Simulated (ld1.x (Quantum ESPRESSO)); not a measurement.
# A PAW potential for tungsten, from input to tests

Do these settings give a usable potential? It is generated, then checked for transferability, scattering, ghosts and hardness.

Method: ld1.x (Quantum ESPRESSO) 7.5, PBE, scalar-relativistic.

### 1 Starting point

The settings as typed:

* element: tungsten (W, Z = 74)
* type: PAW
* frozen core: [Kr] 4d10 4f14 5s2
* valence charge: 12
* reference configuration: 5p6 5d4 6s1.5 6p0 (charge +0.5)
* partial waves: 6s (bound): rcut 1.90, rcutus 2.45 bohr; 6s channel at 0.1 Ry: rcut 1.90, rcutus 2.45 bohr; 5p (bound): rcut 1.65, rcutus 1.90 bohr; 6p (bound, empty): rcut 1.65, rcutus 1.90 bohr; 5d (bound): rcut 1.80, rcutus 2.10 bohr; 5d channel at 3.95 Ry: rcut 1.80, rcutus 2.10 bohr
* local potential: all-electron potential smoothed inside 2.30 bohr (lloc = -1)
* core correction: Bessel-smoothed model core, default radius (core density twice the valence density)
* augmentation charge: BG, radius 1.15 bohr

### 2 Generation

File W.in:

```
 &input
   title='W', zed=74., rel=1, dft='PBE', iswitch=3,
   config='[Xe] 4f14 5d4 6s1.5 6p0',
   nld=3, rlderiv=2.65, eminld=-5.0, emaxld=5.0, deld=0.02
 /
 &inputp
   pseudotype=3, lpaw=.true., tm=.true., lloc=-1, rcloc=2.30,
   nlcc=.true., new_core_ps=.true.,
   which_augfun='BG', rmatch_augfun=1.15,
   file_pseudopw='W.UPF', file_wfcaegen='ae.wfc', file_wfcncgen='nc.wfc', file_beta='beta', file_chi='chi', file_wfcusgen='us.wfc'
 /
6
6S  1  0   1.50   0.00  1.90  2.45  0.0
6S  1  0   0.00   0.10  1.90  2.45  0.0
5P  2  1   6.00   0.00  1.65  1.90  0.0
6P  3  1   0.00   0.00  1.65  1.90  0.0
5D  3  2   4.00   0.00  1.80  2.10  0.0
5D  3  2   0.00   3.95  1.80  2.10  0.0
 &test
   configts(1)='5p6 5d4 6s1.5 6p0'
 /
```

Started as:

```
$ ld1.x < W.in > W.out
```

Output in W.out (without the banner and most projector matrices):

```text
     Program LD1 v.7.5
     --------------------------- All-electron run ----------------------------

     W
     scalar relativistic calculation

     atomic number is 74.00
     dft =PBE   lsd =0 sic =0 latt =0  beta=0.20 tr2=1.0E-14
     Exchange-correlation= PBE
                           (   1   4   3   4   0   0   0)
     mesh =1273 r(mesh) =  99.08072 a.u. xmin = -7.00 dx = 0.01250
     1 Ry =  13.60569312 eV, c = 137.03599908

     n l     nl                  e(Ry)          e(Ha)          e(eV)
     1 0     1S 1( 2.00)     -5108.2978     -2554.1489    -69501.9321
     2 0     2S 1( 2.00)      -881.8885      -440.9443    -11998.7045
     2 1     2P 1( 6.00)      -771.2010      -385.6005    -10492.7244
     3 0     3S 1( 2.00)      -203.3082      -101.6541     -2766.1491
     3 1     3P 1( 6.00)      -170.5353       -85.2677     -2320.2511
     4 0     4S 1( 2.00)       -42.1519       -21.0759      -573.5056
     4 1     4P 1( 6.00)       -31.4040       -15.7020      -427.2731
     3 2     3D 1(10.00)      -132.8684       -66.4342     -1807.7670
     5 0     5S 1( 2.00)        -6.0758        -3.0379       -82.6652
     5 1     5P 1( 6.00)        -3.4404        -1.7202       -46.8093
     4 2     4D 1(10.00)       -17.7880        -8.8940      -242.0180
     4 3     4F 1(14.00)        -2.7043        -1.3522       -36.7944
     5 2     5D 1( 4.00)        -0.5862        -0.2931        -7.9757
     6 0     6S 1( 1.50)        -0.6509        -0.3255        -8.8561
     6 1     6P 1( 0.00)        -0.2918        -0.1459        -3.9706

     final scf error:  4.0E-15 reached in  29 iterations

     Etot =  -32284.769172 Ry,  -16142.384586 Ha, -439256.661901 eV

     Ekin =   35580.296215 Ry,   17790.148107 Ha,  484094.591525 eV
     Encl =  -79812.917163 Ry,  -39906.458582 Ha,-1085910.058173 eV
     Eh   =   12593.049079 Ry,    6296.524540 Ha,  171337.161255 eV
     Exc  =    -645.197303 Ry,    -322.598651 Ha,   -8778.356508 eV

     normalization and overlap integrals

     s(1S/1S) =  1.000000  <r> =   0.0183  <r2> =    0.0005  r(max) =   0.0115
     s(2S/2S) =  1.000000  <r> =   0.0776  <r2> =    0.0071  r(max) =   0.0653
     s(2P/2P) =  1.000000  <r> =   0.0694  <r2> =    0.0059  r(max) =   0.0541
     s(3S/3S) =  1.000000  <r> =   0.2010  <r2> =    0.0462  r(max) =   0.1842
     s(3P/3P) =  1.000000  <r> =   0.2013  <r2> =    0.0470  r(max) =   0.1842
     s(4S/4S) =  1.000000  <r> =   0.4495  <r2> =    0.2281  r(max) =   0.4204
     s(4P/4P) =  1.000000  <r> =   0.4780  <r2> =    0.2599  r(max) =   0.4419
     s(3D/3D) =  1.000000  <r> =   0.1824  <r2> =    0.0390  r(max) =   0.1490
     s(5S/5S) =  1.000000  <r> =   1.0672  <r2> =    1.2800  r(max) =   0.9593
     s(5P/5P) =  1.000000  <r> =   1.2495  <r2> =    1.7715  r(max) =   1.0870
     s(4D/4D) =  1.000000  <r> =   0.5113  <r2> =    0.3030  r(max) =   0.4531
     s(4F/4F) =  1.000000  <r> =   0.6078  <r2> =    0.4645  r(max) =   0.4310
     s(5D/5D) =  1.000000  <r> =   2.0167  <r2> =    4.9173  r(max) =   1.4858
     s(6S/6S) =  1.000000  <r> =   3.0603  <r2> =   10.6273  r(max) =   2.6076
     s(6P/6P) =  1.000000  <r> =   4.2565  <r2> =   20.7820  r(max) =   3.5199

     ------------------------ End of All-electron run ------------------------

     --------------------- Generating PAW atomic setup --------------------

      Generating local potential from pseudized AE potential:
      Matching radius rcloc =   2.3000

      Local pseudo, rcloc= 2.273 Estimated cut-off energy=     4.71 Ry

      Computing core charge for nlcc:

       r > 0.92 : true rho core
      Core charge pseudized with two Bessel functions
      Integrated core pseudo-charge :  24.00
      Wfc-us  6S rcutus= 2.450  Estimated cut-off energy=     7.20 Ry
      Wfc-us  6S rcutus= 2.450  Estimated cut-off energy=     8.21 Ry
      Wfc-us  5P rcutus= 1.908  Estimated cut-off energy=    23.38 Ry
      Wfc-us  6P rcutus= 1.908  Estimated cut-off energy=    42.83 Ry
      Wfc-us  5D rcutus= 2.108  Estimated cut-off energy=    25.81 Ry
      Wfc-us  5D rcutus= 2.108  Estimated cut-off energy=    22.22 Ry

     Required augmentation: BG   radius:    1.150000
     Message from routine us2paw:
     WARNING: using Bloechl style augmentation functions is not a good idea, as analytical overlap are not implemented in pwscf: use BESSEL or GAUSS instead.
     Message from routine us2paw:
     WARNING: using Bloechl style augmentation functions is not a good idea, as analytical overlap are not implemented in pwscf: use BESSEL or GAUSS instead.
     Message from routine us2paw:
     WARNING: using Bloechl style augmentation functions is not a good idea, as analytical overlap are not implemented in pwscf: use BESSEL or GAUSS instead.
     Message from routine us2paw:
     WARNING: using Bloechl style augmentation functions is not a good idea, as analytical overlap are not implemented in pwscf: use BESSEL or GAUSS instead.
     [... 1 repeated line left out ...]
     WARNING: using Bloechl style augmentation functions is not a good idea, as analytical overlap are not implemented in pwscf: use BESSEL or GAUSS instead.
     [... 1 repeated line left out ...]
     WARNING: using Bloechl style augmentation functions is not a good idea, as analytical overlap are not implemented in pwscf: use BESSEL or GAUSS instead.
     [... 1 repeated line left out ...]
     WARNING: using Bloechl style augmentation functions is not a good idea, as analytical overlap are not implemented in pwscf: use BESSEL or GAUSS instead.
     [... 1 repeated line left out ...]
     WARNING: using Bloechl style augmentation functions is not a good idea, as analytical overlap are not implemented in pwscf: use BESSEL or GAUSS instead.
     [... 1 repeated line left out ...]
     WARNING: using Bloechl style augmentation functions is not a good idea, as analytical overlap are not implemented in pwscf: use BESSEL or GAUSS instead.
     [... 1 repeated line left out ...]
     WARNING: using Bloechl style augmentation functions is not a good idea, as analytical overlap are not implemented in pwscf: use BESSEL or GAUSS instead.
     [... 1 repeated line left out ...]
     WARNING: using Bloechl style augmentation functions is not a good idea, as analytical overlap are not implemented in pwscf: use BESSEL or GAUSS instead.
     [... 1 repeated line left out ...]
     WARNING: using Bloechl style augmentation functions is not a good idea, as analytical overlap are not implemented in pwscf: use BESSEL or GAUSS instead.
     [... 1 repeated line left out ...]
     WARNING: using Bloechl style augmentation functions is not a good idea, as analytical overlap are not implemented in pwscf: use BESSEL or GAUSS instead.
     [... 1 repeated line left out ...]
     WARNING: using Bloechl style augmentation functions is not a good idea, as analytical overlap are not implemented in pwscf: use BESSEL or GAUSS instead.
     [... 1 repeated line left out ...]
     WARNING: using Bloechl style augmentation functions is not a good idea, as analytical overlap are not implemented in pwscf: use BESSEL or GAUSS instead.
     [... 1 repeated line left out ...]
     WARNING: using Bloechl style augmentation functions is not a good idea, as analytical overlap are not implemented in pwscf: use BESSEL or GAUSS instead.
     [... 1 repeated line left out ...]
     WARNING: using Bloechl style augmentation functions is not a good idea, as analytical overlap are not implemented in pwscf: use BESSEL or GAUSS instead.
     [... 1 repeated line left out ...]
     WARNING: using Bloechl style augmentation functions is not a good idea, as analytical overlap are not implemented in pwscf: use BESSEL or GAUSS instead.
     [... 1 repeated line left out ...]
     WARNING: using Bloechl style augmentation functions is not a good idea, as analytical overlap are not implemented in pwscf: use BESSEL or GAUSS instead.
     [... 1 repeated line left out ...]
     WARNING: using Bloechl style augmentation functions is not a good idea, as analytical overlap are not implemented in pwscf: use BESSEL or GAUSS instead.
     [... 1 repeated line left out ...]
     WARNING: using Bloechl style augmentation functions is not a good idea, as analytical overlap are not implemented in pwscf: use BESSEL or GAUSS instead.
     [... 1 repeated line left out ...]
     WARNING: using Bloechl style augmentation functions is not a good idea, as analytical overlap are not implemented in pwscf: use BESSEL or GAUSS instead.
     [... 1 repeated line left out ...]
     WARNING: using Bloechl style augmentation functions is not a good idea, as analytical overlap are not implemented in pwscf: use BESSEL or GAUSS instead.
     [... 1 repeated line left out ...]
     WARNING: using Bloechl style augmentation functions is not a good idea, as analytical overlap are not implemented in pwscf: use BESSEL or GAUSS instead.
     [... 1 repeated line left out ...]
     WARNING: using Bloechl style augmentation functions is not a good idea, as analytical overlap are not implemented in pwscf: use BESSEL or GAUSS instead.
     Gaussians generated with zeta:    22.873346

     Estimated PAW energy = -719.376592 Ryd

     The PAW screened D coefficients
     0.55319     0.57014     0.00000     0.00000     0.00000     0.00000
     0.57014     0.58772     0.00000     0.00000     0.00000     0.00000
     0.00000     0.00000    -1.83457    -0.20543     0.00000     0.00000
     0.00000     0.00000    -0.20543    -0.25258     0.00000     0.00000
     0.00000     0.00000     0.00000     0.00000    -0.58851    -0.24771
     0.00000     0.00000     0.00000     0.00000    -0.24771     0.42503

     The PAW descreened D coefficients (US)
     0.25669     0.23451     0.00000     0.00000     0.00000     0.00000
     0.23451     0.21452     0.00000     0.00000     0.00000     0.00000
     0.00000     0.00000    -1.41456    -1.18735     0.00000     0.00000
     0.00000     0.00000    -1.18735    -0.98390     0.00000     0.00000
     0.00000     0.00000     0.00000     0.00000     0.03241     0.98184
     0.00000     0.00000     0.00000     0.00000     0.98184     1.66607

     ------------------- End of pseudopotential generation -------------------

     [... the all-electron block is printed once more ...]


     Computing logarithmic derivative in   2.65702
     Computing logarithmic derivative in   2.65702
     Computing the partial wave expansion
     R is outside the sphere for l=    0 j= 0.00
     R is outside the sphere for l=    0 j= 0.00
     R is outside the sphere for l=    1 j= 0.00
     R is outside the sphere for l=    1 j= 0.00
     R is outside the sphere for l=    2 j= 0.00
     R is outside the sphere for l=    2 j= 0.00

     ---------------------- Testing the pseudopotential ----------------------

     W
     scalar relativistic calculation

     atomic number is 74.00   valence charge is 12.00
     dft = SLA  PW   PBX  PBC   lsd =0 sic =0 latt =0  beta=0.20 tr2=1.0E-14
     mesh =1273 r(mesh) =  99.08072 xmin = -7.00 dx = 0.01250

     n l     nl             e AE (Ry)        e PS (Ry)    De AE-PS (Ry)
     2 1     5P   1( 6.00)       -3.44042       -3.44042        0.00000
     3 2     5D   1( 4.00)       -0.58620       -0.58620        0.00000
     1 0     6S   1( 1.50)       -0.65091       -0.65092        0.00000
     3 1     6P   1( 0.00)       -0.29183       -0.29183       -0.00000

     eps = 2.2E-16  iter =  4

     Etot =  -32284.769172 Ry,  -16142.384586 Ha, -439256.661901 eV
     Etotps =  -719.376594 Ry,    -359.688297 Ha,   -9787.617183 eV

     Ekin =     188.261561 Ry,      94.130781 Ha,    2561.429030 eV
     Encl =    -333.106428 Ry,    -166.553214 Ha,   -4532.143837 eV
     Ehrt =      70.665575 Ry,      35.332788 Ha,     961.454131 eV
     Ecxc =    -645.197303 Ry,    -322.598651 Ha,   -8778.356507 eV
     (Ecc =     -73.679166 Ry,     -36.839583 Ha,   -1002.456119 eV)

     ---------------------- End of pseudopotential test ----------------------
```

Wall time 2.5 s (1 thread of Neoverse-N1, shared host). This counts the later configuration tests of the new file too.

Partial waves on a coarse radial grid (AE all-electron, PS pseudo):

```csv
r (bohr),5p AE,5p PS
0.123,0.3184,0.0312
0.245,-0.0975,0.1195
0.368,-0.5383,0.2545
0.490,-0.3110,0.4163
0.613,0.1650,0.5868
0.735,0.5864,0.7424
0.858,0.8674,0.8679
0.980,1.0069,0.9487
1.103,1.0413,0.9809
1.225,1.0054,0.9654
1.348,0.9281,0.9099
1.470,0.8316,0.8270
1.593,0.7283,0.7288
1.715,0.6283,0.6291
1.838,0.5349,0.5350
1.960,0.4518,0.4518
2.083,0.3782,0.3782
2.205,0.3154,0.3154
2.328,0.2613,0.2613
2.450,0.2160,0.2160
2.573,0.1777,0.1777
2.695,0.1460,0.1460
2.818,0.1195,0.1195
2.940,0.0978,0.0978
3.063,0.0797,0.0797
3.185,0.0650,0.0650
```

(Part 1 of 2 ends here.)
